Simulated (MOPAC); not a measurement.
# AlNH4O2 (SMILES [NH2][Al]([OH])[OH]) at PM6 (COSMO methanol)

We compute a structure relaxation of AlNH4O2. 

The calculation is run with MOPAC 23.2.5.

6 further runs of the same task are left out: 3 that didn't finish, 3 set aside as unsound or not needed.

### Step 1. The structure to begin with

The species is AlNH4O2 (8 atoms), meant as a singlet with charge 0. As SMILES, `[NH2][Al]([OH])[OH]`. The run starts from this shape.

Bond lengths: N1–Al2 1.912 Å, Al2–O3 1.836 Å, Al2–O4 1.836 Å, N1–H5 1.044 Å, N1–H6 1.045 Å, O3–H7 0.990 Å, O4–H8 0.990 Å. Angles: N1–Al2–O3 109.7°, N1–Al2–O4 109.6°, O3–Al2–O4 109.5°, Al2–N1–H5 108.4°, Al2–N1–H6 108.3°, Al2–O3–H7 104.8°, Al2–O4–H8 104.8°, H5–N1–H6 108.1°.

### Step 2. A geometry optimisation at PM6 (COSMO methanol)

The input, alh4no2.mop:

```
EF GNORM=0.05 EPS=32.6 CYCLES=200 PM6 AUX(PRECISION=9) THREADS=1


N   1.17096 1  0.06901 1  0.07307 1
Al  3.01585 1 -0.43354 1  0.06737 1
O   3.84000 1  0.21390 1  1.57522 1
O   3.83609 1  0.25469 1 -1.42382 1
H   0.82182 1  0.02932 1  1.05646 1
H   0.63751 1 -0.63144 1 -0.48948 1
H   3.20312 1  0.02863 1  2.31056 1
H   3.20796 1  0.06792 1 -2.16646 1
```

Launch:

```bash
obabel -:"[NH2][Al]([OH])[OH]" --gen3d -omop -xk "EF GNORM=0.05 EPS=32.6 CYCLES=200 PM6 AUX(PRECISION=9) THREADS=1" -O alh4no2.mop
mopac alh4no2.mop
```

alh4no2.out:

```text
MOPAC v23.2.5
PM6 CALCULATION RESULTS
[...]
 *  GNORM      - EXIT WHEN GRADIENT NORM DROPS BELOW 0.050
[...]
           Empirical Formula: H4 N O2 Al  =     8 atoms
      MOLECULAR POINT GROUP   :   C1
[...]
 CYCLE:     1 TIME:   0.012 TIME LEFT:  2.00D  GRAD.:   155.987 HEAT: -126.8330
[...]
 CYCLE:    80 TIME:   0.008 TIME LEFT:  2.00D  GRAD.:     0.639 HEAT: -153.5055
[...]
     SCF FIELD WAS ACHIEVED
[...]
          FINAL HEAT OF FORMATION =       -153.50551 KCAL/MOL =    -642.26706 KJ/MOL
          VAN DER WAALS AREA      =        106.58 SQUARE ANGSTROMS
          DIELECTRIC ENERGY       =         -0.81230 EV
          COSMO AREA              =        106.58 SQUARE ANGSTROMS
          COSMO VOLUME            =         92.44 CUBIC ANGSTROMS
          GRADIENT NORM           =          0.63943          =       0.22607 PER ATOM
          IONIZATION POTENTIAL    =         10.181205 EV
          HOMO LUMO ENERGIES (EV) =        -10.181  2.077
          NO. OF FILLED LEVELS    =         12
          MOLECULAR WEIGHT        =         77.0186         POINT GROUP:  Cs
[...]
                             CARTESIAN COORDINATES
   1    N        1.134878426    -0.010447519     0.123143774
   2   Al        2.911381741    -0.013071602     0.090867206
   3    O        3.918615119     0.061743710     1.518334058
   4    O        3.868471820     0.025634201    -1.371871745
   5    H        0.741789936    -0.494386189     0.952908399
   6    H        0.712031729    -0.489085408    -0.694523658
   7    H        3.363066364     0.110745085     2.344066460
   8    H        3.286309423     0.006700349    -2.179940275
           Empirical Formula: H4 N O2 Al  =     8 atoms
      MOLECULAR POINT GROUP   :   Cs
[...]
              NET ATOMIC CHARGES AND DIPOLE CONTRIBUTIONS
  ATOM NO.   TYPE          CHARGE      No. of ELECS.   s-Pop       p-Pop       d-Pop
    1          N          -0.765205        5.7652     1.61641     4.14880
    2         Al           1.035604        1.9644     0.71353     1.16097     0.08989
    3          O          -0.740321        6.7403     1.82532     4.91500
    4          O          -0.739815        6.7398     1.82512     4.91470
    5          H           0.255735        0.7443     0.74426
    6          H           0.254447        0.7456     0.74555
    7          H           0.349962        0.6500     0.65004
    8          H           0.349594        0.6504     0.65041
 DIPOLE           X         Y         Z       TOTAL
 POINT-CHG.    -4.417    -1.345     0.077     4.618
 HYBRID        -0.260    -0.908    -0.000     0.945
 SUM           -4.677    -2.253     0.076     5.192
[...]
 * JOB ENDED NORMALLY *
[...]
```

It took 0.64 s on 1 thread of Arm Neoverse N1, shared host.

Step by step:

```
step  energy from the first frame kept (eV)  largest force (eV/Å)
   0                                 0.0000                4.6014
   4                                -0.9548                1.9021
   8                                -1.1102                0.4604
  12                                -1.1330                0.1392
  16                                -1.1413                0.1653
  20                                -1.1497                0.0361
  24                                -1.1530                0.0780
  28                                -1.1557                0.0389
  32                                -1.1555                0.0273
  36                                -1.1561                0.0152
  40                                -1.1566                0.0200
  44                                -1.1566                0.0158
  48                                -1.1567                0.0154
  52                                -1.1566                0.0162
  56                                -1.1567                0.0191
  60                                -1.1567                0.0165
  64                                -1.1566                0.0170
  68                                -1.1567                0.0161
  72                                -1.1566                0.0165
  76                                -1.1568                0.0215
  79                                -1.1566                0.0202
```

After the run. Bond lengths: N1–Al2 1.777 Å, Al2–O3 1.749 Å, Al2–O4 1.748 Å, N1–H5 1.038 Å, N1–H6 1.038 Å, O3–H7 0.996 Å, O4–H8 0.996 Å. Angles: N1–Al2–O3 124.1°, N1–Al2–O4 124.2°, O3–Al2–O4 111.5°, Al2–N1–H5 113.1°, Al2–N1–H6 113.1°, Al2–O3–H7 110.9°, Al2–O4–H8 111.0°, H5–N1–H6 105.1°.

### Step 3. What came out

At PM6 (COSMO methanol):

| quantity | value |
| --- | --- |
| dipole moment | 5.19 D |
| HOMO energy | -10.18 eV |
| LUMO energy | 2.08 eV |
| HOMO–LUMO gap | 12.26 eV |
| heat of formation | -153.5 kcal/mol |

**Reading.** At the final geometry: Bond lengths: N1–Al2 1.777 Å, Al2–O3 1.749 Å, Al2–O4 1.748 Å, N1–H5 1.038 Å, N1–H6 1.038 Å, O3–H7 0.996 Å, O4–H8 0.996 Å. Angles: N1–Al2–O3 124.1°, N1–Al2–O4 124.2°, O3–Al2–O4 111.5°, Al2–N1–H5 113.1°, Al2–N1–H6 113.1°, Al2–O3–H7 110.9°, Al2–O4–H8 111.0°, H5–N1–H6 105.1°. The optimisation stopped short of its gradient threshold. The optimisation took 79 steps and changed the energy by -1.157 eV.
